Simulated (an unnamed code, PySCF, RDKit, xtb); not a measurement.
# Solving AlSiNH5Cl, step by step, part 3 of 3

Given the formula AlSiNH5Cl and nothing else, which arrangement of the atoms is the most stable in the gas at 298.15 K, and what are its properties?

xtb, the unnamed code and PySCF; isolated molecules.

## (17) NMR shieldings (GIAO PBE0/pcSseg-1)

An in-house driver calls PySCF's response routines at GIAO PBE0/pcSseg-1; it has no typed input.

Output:

```text
coarse grid: 9040 points
cycle   1  E = -1049.4217300632  dE =  1.725e-02  |g| = 5.114e-01  |ddm| = 2.699e+00
cycle   2  E = -1049.3480670346  dE =  7.366e-02  |g| = 7.658e-01  |ddm| = 9.416e-01
cycle   3  E = -1049.4800310370  dE = -1.320e-01  |g| = 8.976e-02  |ddm| = 5.903e-01
cycle   4  E = -1049.4819993718  dE = -1.968e-03  |g| = 2.641e-02  |ddm| = 1.102e-01
cycle   5  E = -1049.4821434776  dE = -1.441e-04  |g| = 3.651e-03  |ddm| = 2.731e-02
cycle   6  E = -1049.4821464937  dE = -3.016e-06  |g| = 1.018e-03  |ddm| = 5.053e-03
final grid: 73416 points
cycle   7  E = -1049.4995799038  dE = -1.053e-05  |g| = 5.440e-03  |ddm| = 1.029e-02
cycle   8  E = -1049.4995729365  dE =  6.967e-06  |g| = 7.640e-03  |ddm| = 8.603e-03
cycle   9  E = -1049.4995851158  dE = -1.218e-05  |g| = 9.398e-04  |ddm| = 5.414e-03
cycle  10  E = -1049.4995852807  dE = -1.650e-07  |g| = 1.665e-04  |ddm| = 8.359e-04
cycle  11  E = -1049.4995852879  dE = -7.185e-09  |g| = 2.138e-05  |ddm| = 1.980e-04
cycle  12  E = -1049.4995852880  dE = -9.504e-11  |g| = 5.940e-06  |ddm| = 2.571e-05
converged SCF energy = -1049.4995852880

GIAO shielding tensors (ppm)
atom      isotropic    diamagn.    paramagn.     s11        s22        s33       span
  0 Al     388.051     793.312    -405.261    359.196    375.694    429.264     70.069
  1 Cl     932.134    1146.742    -214.607    799.235    934.991   1062.177    262.942
  2 N      223.217     319.748     -96.531    162.029    243.090    264.531    102.502
  3 Si     407.406     879.657    -472.251    358.128    393.084    471.006    112.878
  4 H       26.535      29.677      -3.141     22.879     24.715     32.012      9.133
  5 H       26.571      31.217      -4.646     23.399     25.635     30.678      7.279
  6 H       26.536      30.043      -3.507     22.879     24.715     32.013      9.133
  7 H       30.380      28.652       1.729     22.610     29.015     39.517     16.907
  8 H       26.726      27.343      -0.617     22.744     25.119     32.315      9.571
```

Isotropic shieldings, averaged over atoms that the bond graph makes equivalent (absolute, not shifts):

```csv
atoms,shielding (ppm)
Al1,388.1
Cl2,932.1
N3,223.2
Si4,407.4
"H5, H6, H7",26.55
H8,30.38
H9,26.73
```

## (18) The cation at the same geometry (PBE0/def2-TZVPD)

Contents of input.yaml:

```yaml
basis:
  gaussian: {orbitals: def2-TZVPD}
crystal:
  periodic: [false, false, false]
  atoms:
    - {symbol: Al, position_ang: [3.823526, -0.304035, -1.325790]}
    - {symbol: Cl, position_ang: [5.554201, -1.215097, -2.105842]}
    - {symbol: "N", position_ang: [2.517507, -1.386576, -0.790142]}
    - {symbol: Si, position_ang: [0.967691, -0.975987, -0.104083]}
    - {symbol: H, position_ang: [0.791015, -1.539088, 1.271443]}
    - {symbol: H, position_ang: [0.901954, 0.514366, -0.031474]}
    - {symbol: H, position_ang: [-0.170261, -1.473880, -0.939256]}
    - {symbol: H, position_ang: [2.686423, -2.386323, -0.893036]}
    - {symbol: H, position_ang: [3.708867, 1.260209, -1.229759]}
magnetization: {spin_polarized: true, initial_magnetization: 1}
total_charge: 1
hamiltonian: {xc: {name: PBE0}}
```

The run is started by

```bash
$ dft run input.yaml --threads 1 --pin off --max-ram 2610MiB --events-out events.jsonl --progress --plain --runs-dir runs
```

Output (excerpt; [...] marks lines left out):

```text
Warning: RAYON_NUM_THREADS=1 ignored (pool sized by the plan → 1); use --threads N
Functional definition: PBE0
  name "PBE0"
[...]
1332 factors; their error is unknown
[...]
mean field -28551.27465733 eV, -1049.2399909078 hartree, gradient 1.0e-5 eV, S^2 0.759635; 5 other end points of the search recorded, 0 dependent functions left out
reference -28551.27470142 eV, -1049.2399925282 hartree; 28, 27 occupied and 186, 187 virtual orbitals, 1332 factors
Total energy: -28551.27470142 eV, -1049.2399925282 hartree
```

It took 32 s on 1 thread of Arm Neoverse V2, shared host; peak memory 0.67 GiB.

Difference from the parent: 9.88 eV.

## (19) The anion at the same geometry (PBE0/def2-TZVPD)

Contents of input.yaml:

```yaml
crystal:
  periodic: [false, false, false]
  atoms:
    - {symbol: Al, position_ang: [3.823526, -0.304035, -1.325790]}
    - {symbol: Cl, position_ang: [5.554201, -1.215097, -2.105842]}
    - {symbol: N, position_ang: [2.517507, -1.386576, -0.790142]}
    - {symbol: Si, position_ang: [0.967691, -0.975987, -0.104083]}
    - {symbol: H, position_ang: [0.791015, -1.539088, 1.271443]}
    - {symbol: H, position_ang: [0.901954, 0.514366, -0.031474]}
    - {symbol: H, position_ang: [-0.170261, -1.473880, -0.939256]}
    - {symbol: H, position_ang: [2.686423, -2.386323, -0.893036]}
    - {symbol: H, position_ang: [3.708867, 1.260209, -1.229759]}
basis:
  gaussian:
    orbitals: def2-TZVPD
total_charge: -1
magnetization:
  spin_polarized: true
  initial_magnetization: 1
hamiltonian:
  xc: pbe0
scf:
  lower_state_search: "off"
```

The run is started by

```bash
$ dft run input.yaml --threads 1 --pin off --max-ram 2610MiB --events-out events.jsonl --progress --plain --runs-dir runs
```

Output (excerpt; [...] marks lines left out):

```text
Warning: RAYON_NUM_THREADS=1 ignored (pool sized by the plan → 1); use --threads N
Functional definition: PBE0
  name "PBE0"
[...]
1332 factors; their error is unknown
[...]
mean field -28560.63855935 eV, -1049.5841079598 hartree, gradient 3.0e-6 eV, S^2 0.751515; 0 other end points of the search recorded, 0 dependent functions left out
reference -28560.63860686 eV, -1049.5841097058 hartree; 29, 28 occupied and 185, 186 virtual orbitals, 1332 factors
Total energy: -28560.63860686 eV, -1049.5841097058 hartree
Checks for a lower state left out: stability, starts, cluster_reference, orbital_swaps, neighbouring_geometries, increment
```

It took 24 s on 1 thread of Arm Neoverse V2, shared host; peak memory 0.67 GiB.

Parent less the species with the added electron: -0.52 eV. The extra electron isn't bound at this geometry, so the number measures the basis, not the molecule.

## (20) The triplet at the same geometry (PBE0/def2-TZVPD)

Changes to input.yaml since step 19:

```diff
@@ -5,3 +5,3 @@
     - {symbol: Cl, position_ang: [5.554201, -1.215097, -2.105842]}
-    - {symbol: N, position_ang: [2.517507, -1.386576, -0.790142]}
+    - {symbol: "N", position_ang: [2.517507, -1.386576, -0.790142]}
     - {symbol: Si, position_ang: [0.967691, -0.975987, -0.104083]}
@@ -15,9 +15,6 @@
     orbitals: def2-TZVPD
-total_charge: -1
 magnetization:
   spin_polarized: true
-  initial_magnetization: 1
+  initial_magnetization: 2
 hamiltonian:
-  xc: pbe0
-scf:
-  lower_state_search: "off"
+  xc: {name: PBE0}
```

The run is started by

```bash
$ dft run input.yaml --threads 1 --pin off --max-ram 2610MiB --events-out events.jsonl --progress --plain --runs-dir runs
```

Output (excerpt; [...] marks lines left out):

```text
Warning: RAYON_NUM_THREADS=1 ignored (pool sized by the plan → 1); use --threads N
Functional definition: PBE0
  name "PBE0"
[...]
1332 factors; their error is unknown
[...]
mean field -28555.58604936 eV, -1049.3984316427 hartree, gradient 3.4e-6 eV, S^2 2.013421; 9 other end points of the search recorded, 0 dependent functions left out
reference -28555.58610256 eV, -1049.3984335977 hartree; 29, 27 occupied and 185, 187 virtual orbitals, 1332 factors
Total energy: -28555.58610256 eV, -1049.3984335977 hartree
```

It took 2 min on 1 thread of Arm Neoverse V2, shared host; peak memory 0.97 GiB.

It lies 5.57 eV above the singlet.

## (21) Summary of results

The summary covers parts 1 to 3.

| quantity | value |
| --- | --- |
| lowest structure found | [SiH3][NH][AlH][Cl], singlet, Cs |
| next finalist | [SiH3][NH][AlH][Cl], singlet, 0.3 kcal/mol higher in G |
| share at equilibrium, among the finalists | 63.1 % |
| funnel | 64 starts, 47 minima at GFN2-xTB, 13 screening runs, 1 rescued, 5 relaxed, 3 ranked |
| harmonic wavenumbers, lowest and highest (PBE0-D3(BJ)/def2-SVP) | 71 and 3598 cm⁻¹ |
| rotational constants, same geometry | 0.5798, 0.03779, 0.03592 cm⁻¹ |
| dipole moment (PBE0/def2-TZVPD) | 1.05 D |
| HOMO energy (PBE0/def2-TZVPD) | -7.95 eV |
| LUMO energy (PBE0/def2-TZVPD) | -0.86 eV |
| HOMO–LUMO gap (PBE0/def2-TZVPD) | 7.10 eV |
| lowest excitation (TD-CAM-B3LYP/def2-SVPD) | 6.39 eV (f = 0.013) |
| strongest of the states computed, same level | 6.52 eV (f = 0.113) |
| lowest triplet excitation, same level, Tamm-Dancoff | 5.71 eV |
| vertical ionisation energy | 9.88 eV |
| vertical electron affinity | -0.52 eV (unbound: the value depends on the basis) |
| vertical triplet less singlet | +5.57 eV |

`[SiH3][NH][AlH][Cl]` comes out lowest. The next finalist is drawn with the same bonds. At 0.3 kcal/mol the two aren't resolved. GFN2-xTB, HF/STO-3G, r2SCAN-D4/def2-SVP, PBE0-D3(BJ)/def2-SVP, HF/def2-SVP and MP2/def2-SVP already put its bonding pattern lowest among the structures in one piece. 2 minima inside the window were never screened. Lowest found is not proven lowest: the search is finite, and each finalist counts with one conformer. Patterns outside the rules of the enumeration were met only by chance.
